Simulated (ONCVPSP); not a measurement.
# Pseudopotential generation for Pt: ONCV, PBE

Task: generate the file, and judge it by its errors in other configurations, its logarithmic derivatives, its ghosts and its cutoff.

Method: ONCVPSP 4.0.1.1 (patched build), PBE, scalar-relativistic.

### Step 1. The design

The settings as typed:

| Quantity | Value |
| --- | --- |
| element | platinum (Pt, Z = 78) |
| type | optimised norm-conserving Vanderbilt (ONCV) |
| frozen core | [Kr] 4d10 4f14 |
| valence charge | 18 |
| reference configuration | 5s2 5p6 5d9 6s1 |
| partial waves | 5s+6s: rc 1.50 bohr, ncon 4, nbas 8, qcut 7.1 1/bohr, 2 projectors; 5p: rc 1.20 bohr, ncon 5, nbas 8, qcut 5.6 1/bohr, 1 projector; 5d: rc 1.55 bohr, ncon 3, nbas 7, qcut 5.9 1/bohr, 2 projectors, debl 3.2 Ha |
| local potential | polynomial inside 1.10 bohr (lpopt 4, dvloc0 2 Ha) |
| core correction | not asked for |

The outer shells as boxes (Hund's rule for the drawing; the calculation is spin-unpolarised):

```
[Kr] core
4d [↑↓][↑↓][↑↓][↑↓][↑↓]
4f [↑↓][↑↓][↑↓][↑↓][↑↓][↑↓][↑↓]
5s [↑↓]
5p [↑↓][↑↓][↑↓]
5d [↑↓][↑↓][↑↓][↑↓][↑ ]
6s [↑ ]
```

The nodes and maxima of the atom's own shells, from an earlier all-electron run, set the scale for the radii.

All-electron outer shells of the reference configuration (PBE, scalar-relativistic, ld1.x):

| shell | level (eV) | outermost node (bohr) | outermost maximum (bohr) |
| --- | --- | --- | --- |
| 5s | -101.82 | 0.49 | 0.87 |
| 4f | -70.08 | – | 0.38 |
| 5p | -56.02 | 0.53 | 0.98 |
| 5d | -6.14 | 0.57 | 1.26 |
| 6s | -5.66 | 1.14 | 2.38 |
| 6p | -0.84 | 1.36 | 3.69 |

### Step 2. The generation run

Contents of Pt.dat:

```
# ATOM AND REFERENCE CONFIGURATION
# atsym  z   nc   nv     iexc    psfile
  Pt 78.00   10    4        4      upf
#
#   n    l    f
    1    0    2.00
    2    0    2.00
    2    1    6.00
    3    0    2.00
    3    1    6.00
    3    2   10.00
    4    0    2.00
    4    1    6.00
    4    2   10.00
    4    3   14.00
    5    0    2.00
    5    1    6.00
    5    2    9.00
    6    0    1.00
#
# PSEUDOPOTENTIAL AND OPTIMIZATION
# lmax
    2
#
#   l,   rc,      ep,       ncon, nbas, qcut
    0    1.50    0.00    4    8    7.10
    1    1.20    0.00    5    8    5.60
    2    1.55    0.00    3    7    5.90
#
# LOCAL POTENTIAL
# lloc, lpopt,  rc(5),   dvloc0
    4    4    1.10    2.00
#
# VANDERBILT-KLEINMAN-BYLANDER PROJECTORs
# l, nproj, debl
    0    2    1.20
    1    1    1.80
    2    2    3.20
#
# MODEL CORE CHARGE
# icmod, fcfact, rcfact
    0    0.00    0.00
#
# LOG DERIVATIVE ANALYSIS
# epsh1, epsh2, depsh
   -5.00    5.00    0.04
#
# OUTPUT GRID
# rlmax, drl
    6.00    0.01
#
# TEST CONFIGURATIONS
# ncnf
    4
# nvcnf
#   n    l    f
    4
    5    0    2.00
    5    1    6.00
    5    2    9.00
    6    0    0.00
#
    4
    5    0    2.00
    5    1    6.00
    5    2    8.00
    6    0    0.00
#
    4
    5    0    2.00
    5    1    6.00
    5    2    7.00
    6    0    0.00
#
    4
    5    0    2.00
    5    1    6.00
    5    2    8.00
    6    0    2.00
#
```

On the command line:

```sh
$ oncvpsp.x < Pt.dat > Pt.out
```

Output in Pt.out (without the consistency checks and plot data):

```text
ONCVPSP  (Optimized Norm-Conservinng Vanderbilt PSeudopotential)
scalar-relativistic version 4.0.1.1, modified

#   n    l    f        energy (Ha)
    1    0    2.00    -2.8825898E+03
    2    0    2.00    -5.0638549E+02
    2    1    6.00    -4.3878888E+02
    3    0    2.00    -1.1894639E+02
    3    1    6.00    -9.9265241E+01
    3    2   10.00    -7.7944108E+01
    4    0    2.00    -2.5560096E+01
    4    1    6.00    -1.9107263E+01
    4    2   10.00    -1.1275922E+01
    4    3   14.00    -2.5752918E+00
    5    0    2.00    -3.7417935E+00
    5    1    6.00    -2.0586542E+00
    5    2    9.00    -2.2568882E-01
    6    0    1.00    -2.0797764E-01

Reference configufation results
  iterations    29
  all-electron total energy (Ha)   -1.84135155D+04

Begin loop to  construct optimized pseudo wave functions
and semi-local pseudopoentials for all angular momenta

Calculating optimized projector #   1

 for l=   0

    Fraction of norm inside rc  0.946519
    Optimizing pswf for qcut=   7.11 a_B^-1,  ecut=  25.26 Ha
    Residual kinetic energy error=  1.31D-04 Ha

    Energy error per electron        Cutoff
         Ha          eV             Ha
         0.01000     0.27211       16.77
         0.00100     0.02721       21.51
         0.00010     0.00272       27.93
         0.00001     0.00027       78.34

Calculating optimized projector #   2

 for l=   0

    Fraction of norm inside rc  0.054234
    Optimizing pswf for qcut=   7.11 a_B^-1,  ecut=  25.26 Ha
    Residual kinetic energy error=  9.68D-05 Ha

    Energy error per electron        Cutoff
         Ha          eV             Ha
         0.01000     0.27211       13.58
         0.00100     0.02721       20.32
         0.00010     0.00272       25.63
         0.00001     0.00027       62.93

Calculating optimized projector #   1

 for l=   1

    Fraction of norm inside rc  0.645692
    Optimizing pswf for qcut=   5.60 a_B^-1,  ecut=  15.68 Ha
    Residual kinetic energy error=  6.68D-02 Ha

    Energy error per electron        Cutoff
         Ha          eV             Ha
         0.01000     0.27211       84.29
         0.00100     0.02721      122.47
         0.00010     0.00272      140.99
         0.00001     0.00027      155.66

   Wellstate for l =  2  n =  7
     eigenvalue =   2.9743
     asymptotic potential =   3.4743
     half-point radius =  3.2602

Calculating optimized projector #   1

 for l=   2

    Fraction of norm inside rc  0.509788
    Optimizing pswf for qcut=   5.89 a_B^-1,  ecut=  17.34 Ha
    Residual kinetic energy error=  1.23D-03 Ha

    Energy error per electron        Cutoff
         Ha          eV             Ha
         0.01000     0.27211       13.83
         0.00100     0.02721       17.76
         0.00010     0.00272       63.84
         0.00001     0.00027      101.78

Calculating optimized projector #   2

 for l=   2

    Fraction of norm inside rc  0.088360
    Optimizing pswf for qcut=   5.89 a_B^-1,  ecut=  17.34 Ha
    Residual kinetic energy error=  3.13D-03 Ha

    Energy error per electron        Cutoff
         Ha          eV             Ha
         0.01000     0.27211       15.11
         0.00100     0.02721       19.53
         0.00010     0.00272       33.69
         0.00001     0.00027       71.64

Construct Vanderbilt / Kleinmman-Bylander projectors

B matrix Hermiticity error, ll=   0
   1   2    5.8026E-04

  Orthonormal projector coefficients  1.0321E+01  2.1872E+00

B matrix Hermiticity error, ll=   2
   1   2   -4.0523E-04

  Orthonormal projector coefficients  5.2015E+00  1.7033E+00

Pseudoatom total energy -119.996418

Diagnostic tests using Vanderbilt-Kleinman-Bylander pseudopotentials
  1 or more projectors used as specified by nproj input data

   l    rcore       rmatch      e in        delta e   norm test  slope test

   0   1.5028013   1.5484296  -3.7417935   0.0000052   1.0002703   1.0002579
   0   1.5028013   1.5484296  -0.2079776   0.0000070   1.0000595   1.0000478

   1   1.2044153   1.2409840  -2.0586542  -0.0000377   0.9999943   1.0000315

   2   1.5577201   1.6050159  -0.2256888  -0.0000473   1.0000722   0.9999161
   2   1.5577201   1.6050159   2.9743112   0.0001120   1.0004415   1.0004415

 Testing for bound ghosts
   n   l    E NL Schr. Eq   E Basis Diag.   E Cutoff

   1   0       -3.741788       -3.741788    117.16
   2   0       -0.207971       -0.134294    117.16

   2   1       -2.058692       -2.058292    153.20

   3   2       -0.225736       -0.218966    106.19

 Testing for highly-localized positive-energy ghosts
       l    <radius>/rc     E Basis Diag.   E Cutoff

       0        0.893556       10.273595    117.16  WARNING - GHOST(+)

Test configuration 0

   n   l     f        eae           eps        diff
   1   0  2.0000-2882.58977367
   2   0  2.0000 -506.38549181
   2   1  6.0000 -438.78887724
   3   0  2.0000 -118.94638657
   3   1  6.0000  -99.26524108
   3   2 10.0000  -77.94410828
   4   0  2.0000  -25.56009571
   4   1  6.0000  -19.10726267
   4   2 10.0000  -11.27592159
   4   3 14.0000   -2.57529182
   5   0  2.0000   -3.74179352   -3.74178833    5.19D-06
   5   1  6.0000   -2.05865417   -2.05869190   -3.77D-05
   5   2  9.0000   -0.22568882   -0.22573613   -4.73D-05
   6   0  1.0000   -0.20797764   -0.20797064    7.01D-06

    Total energies and differences
      AE_ref= -1.84135155D+04  AE_tst= -1.84135155D+04  dif=  0.00D+00
      PS_ref= -1.19996418D+02  PS_tst= -1.19996418D+02  dif=  2.27D-13
      PSP excitation error= -2.27D-13

Test configuration 1

   n   l     f        eae           eps        diff
   1   0  2.0000-2882.89240984
   2   0  2.0000 -506.68531004
   2   1  6.0000 -439.08875233
   3   0  2.0000 -119.24688898
   3   1  6.0000  -99.56574982
   3   2 10.0000  -78.24436605
   4   0  2.0000  -25.86106209
   4   1  6.0000  -19.40820667
   4   2 10.0000  -11.57675623
   4   3 14.0000   -2.87621042
   5   0  2.0000   -4.04436786   -4.04523249   -8.65D-04
   5   1  6.0000   -2.36315234   -2.36350109   -3.49D-04
   5   2  9.0000   -0.52566799   -0.52567175   -3.76D-06

    Total energies and differences
      AE_ref= -1.84135155D+04  AE_tst= -1.84131776D+04  dif=  3.38D-01
      PS_ref= -1.19996418D+02  PS_tst= -1.19658389D+02  dif=  3.38D-01
      PSP excitation error= -1.45D-04

Test configuration 2

   n   l     f        eae           eps        diff
   1   0  2.0000-2883.36447650
   2   0  2.0000 -507.15873813
   2   1  6.0000 -439.56215014
   3   0  2.0000 -119.71931376
   3   1  6.0000 -100.03816843
   3   2 10.0000  -78.71701409
   4   0  2.0000  -26.33295258
   4   1  6.0000  -19.88008133
   4   2 10.0000  -12.04865177
   4   3 14.0000   -3.34775115
   5   0  2.0000   -4.51160619   -4.51243510   -8.29D-04
   5   1  6.0000   -2.82397749   -2.82442434   -4.47D-04
   5   2  8.0000   -0.95099938   -0.95104503   -4.56D-05

    Total energies and differences
      AE_ref= -1.84135155D+04  AE_tst= -1.84124439D+04  dif=  1.07D+00
      PS_ref= -1.19996418D+02  PS_tst= -1.18924539D+02  dif=  1.07D+00
      PSP excitation error= -2.55D-04

Test configuration 3

   n   l     f        eae           eps        diff
   1   0  2.0000-2883.90083496
   2   0  2.0000 -507.69692379
   2   1  6.0000 -440.10034570
   3   0  2.0000 -120.25504433
   3   1  6.0000 -100.57389057
   3   2 10.0000  -79.25320425
   4   0  2.0000  -26.86717748
   4   1  6.0000  -20.41421329
   4   2 10.0000  -12.58272502
   4   3 14.0000   -3.88099001
   5   0  2.0000   -5.03602414   -5.03714919   -1.13D-03
   5   1  6.0000   -3.33861310   -3.33929760   -6.84D-04
   5   2  7.0000   -1.42458938   -1.42471653   -1.27D-04

    Total energies and differences
      AE_ref= -1.84135155D+04  AE_tst= -1.84112599D+04  dif=  2.26D+00
      PS_ref= -1.19996418D+02  PS_tst= -1.17740262D+02  dif=  2.26D+00
      PSP excitation error= -5.81D-04

Test configuration 4

   n   l     f        eae           eps        diff
   1   0  2.0000-2882.69186374
   2   0  2.0000 -506.49189734
   2   1  6.0000 -438.89517576
   3   0  2.0000 -119.05169226
   3   1  6.0000  -99.37053519
   3   2 10.0000  -78.04980135
   4   0  2.0000  -25.66477311
   4   1  6.0000  -19.21198244
   4   2 10.0000  -11.38081684
   4   3 14.0000   -2.67996835
   5   0  2.0000   -3.84261243   -3.84144379    1.17D-03
   5   1  6.0000   -2.15330503   -2.15306265    2.42D-04
   5   2  8.0000   -0.29566332   -0.29584409   -1.81D-04
   6   0  2.0000   -0.23894973   -0.23888230    6.74D-05

    Total energies and differences
      AE_ref= -1.84135155D+04  AE_tst= -1.84134786D+04  dif=  3.69D-02
      PS_ref= -1.19996418D+02  PS_tst= -1.19959490D+02  dif=  3.69D-02
      PSP excitation error= -8.85D-06
```

It took 4.9 s on 1 thread of Neoverse-N1, shared host.

All-electron and pseudo partial waves u(r) = r·R(r), from the program's wave files:

| r (bohr) | 5d AE | 5d PS |
| --- | --- | --- |
| 0.078 | 0.2253 | 0.0010 |
| 0.155 | 0.1674 | 0.0075 |
| 0.232 | -0.1486 | 0.0247 |
| 0.310 | -0.3609 | 0.0567 |
| 0.388 | -0.3799 | 0.1056 |
| 0.465 | -0.2628 | 0.1704 |
| 0.542 | -0.0806 | 0.2491 |
| 0.620 | 0.1196 | 0.3389 |
| 0.698 | 0.3061 | 0.4336 |
| 0.775 | 0.4635 | 0.5265 |
| 0.852 | 0.5901 | 0.6139 |
| 0.930 | 0.6872 | 0.6925 |
| 1.008 | 0.7562 | 0.7572 |
| 1.085 | 0.8008 | 0.8044 |
| 1.162 | 0.8261 | 0.8336 |
| 1.240 | 0.8361 | 0.8448 |
| 1.318 | 0.8339 | 0.8407 |
| 1.395 | 0.8227 | 0.8260 |
| 1.472 | 0.8048 | 0.8054 |
| 1.550 | 0.7818 | 0.7817 |
| 1.628 | 0.7554 | 0.7554 |
| 1.705 | 0.7273 | 0.7272 |
| 1.782 | 0.6979 | 0.6978 |
| 1.860 | 0.6675 | 0.6674 |
| 1.938 | 0.6371 | 0.6370 |
| 2.015 | 0.6073 | 0.6073 |

### Step 3. The configuration tests of the same run

Energies count from the reference configuration 5s2 5p6 5d9 6s1; the error is all-electron less pseudo.

| valence configuration | charge | ΔE all-electron (eV) | error AE − PS (meV) |
| --- | --- | --- | --- |
| 5s2 5p6 5d9 6s0 | +1 | 9.194 | -3.9 |
| 5s2 5p6 5d8 6s0 | +2 | 29.160 | -6.9 |
| 5s2 5p6 5d7 6s0 | +3 | 61.377 | -16 |
| 5s2 5p6 5d8 6s2 | 0 | 1.005 | -0.2 |

### Step 4. Logarithmic derivatives

Taken from the files of the generation run. The phase is arctan(r·R′/R) of the radial function R, unwrapped, with energies in Ha. A pole is an energy at which the radial function vanishes at the test radius. The pseudo phase is shifted by a multiple of π to meet the all-electron one at the reference energy. Levels narrower than the energy grid can be missing from the poles. The last column is the largest difference on the grid between −0.5 and +0.5 Ha.

| channel | radius (bohr) | reference (Ha) | poles AE | poles PS | window around the reference with phases within 0.05 rad (Ha) | largest difference near zero (rad) |
| --- | --- | --- | --- | --- | --- | --- |
| s | 1.52 | -0.21 | -3.16 | -3.16 | the whole range | 0.000 |
| p | 1.22 | -2.06 | 1.57 | 1.33 | below 3.4 | 0.007 |
| d | 1.58 | -0.23 | 1.71 | 1.71 | the whole range | 0.000 |

Phases (rad) along the scan:

```
E (Ha)    p AE    p PS    s AE    s PS
 -4.96   0.712   0.696   0.850   0.850
 -4.48   0.473   0.454   0.071   0.071
 -4.00   0.121   0.102  -1.099  -1.099
 -3.52  -0.311  -0.323  -1.457  -1.457
 -3.04  -0.693  -0.698  -1.597  -1.597
 -2.56  -0.961  -0.962  -1.679  -1.679
 -2.08  -1.136  -1.136  -1.740  -1.740
 -1.60  -1.255  -1.255  -1.796  -1.796
 -1.12  -1.339  -1.340  -1.855  -1.855
 -0.64  -1.402  -1.405  -1.925  -1.925
 -0.16  -1.451  -1.456  -2.016  -2.016
  0.32  -1.491  -1.498  -2.149  -2.149
  0.80  -1.525  -1.535  -2.364  -2.364
  1.28  -1.555  -1.567  -2.729  -2.731
  1.76  -1.581  -1.598  -3.270  -3.275
  2.24  -1.606  -1.629  -3.771  -3.777
  2.72  -1.629  -1.660  -4.084  -4.090
  3.20  -1.652  -1.694  -4.266  -4.271
  3.68  -1.675  -1.732  -4.380  -4.385
  4.16  -1.698  -1.780  -4.456  -4.462
  4.64  -1.724  -1.843  -4.511  -4.518
```

### Step 5. Plane-wave cutoff and ghosts

From the same output: the cutoffs (Ha) at which the residual kinetic energy of the hardest occupied pseudo-wave falls to 1 and 0.1 mHa per electron are 122 Ha and 141 Ha.

The program's own ghost test: no bound ghost flagged; GHOST(+) flagged for s at 279.6 eV.

Cutoff (Ha) at which the first wave of each channel reaches a given error (Ha per electron):

```
  error     s      p      d
1.0e-02  16.8   84.3   13.8
3.2e-03  19.3  109.0   15.7
1.0e-03  21.5  122.5   17.8
3.2e-04  23.5  132.7   28.3
1.0e-04  27.9  141.0   63.8
3.2e-05  66.6  147.7   76.6
1.0e-05  78.3  155.7  101.8
```

### Step 6. What came out

| quantity | value |
| --- | --- |
| cutoffs for 1 and 0.1 mHa per electron, occupied waves | 122 Ha and 141 Ha |
| bound ghosts | none found |
| GHOST(+) flags | s at 280 eV |
| largest test error (AE − PS) | -16 meV, for 5s2 5p6 5d7 6s0 |
| largest phase difference near zero energy, channels read | 0.007 rad |

The worst unpolarised test, 5s2 5p6 5d7 6s0, is off by 16 meV on 61.4 eV; by total energies transferability rates as good. The potential is very hard: the looser tolerance needs 122 Ha. At the looser tolerance the 5p wave is the slowest; 5s needs 22 Ha. The program's ghost test flags no bound state. Near zero energy the phases of the channels with partial waves agree within 0.007 rad. The program also flags highly localised states, GHOST(+) (s). These are tests on the free atom; a crystal test is still owed.
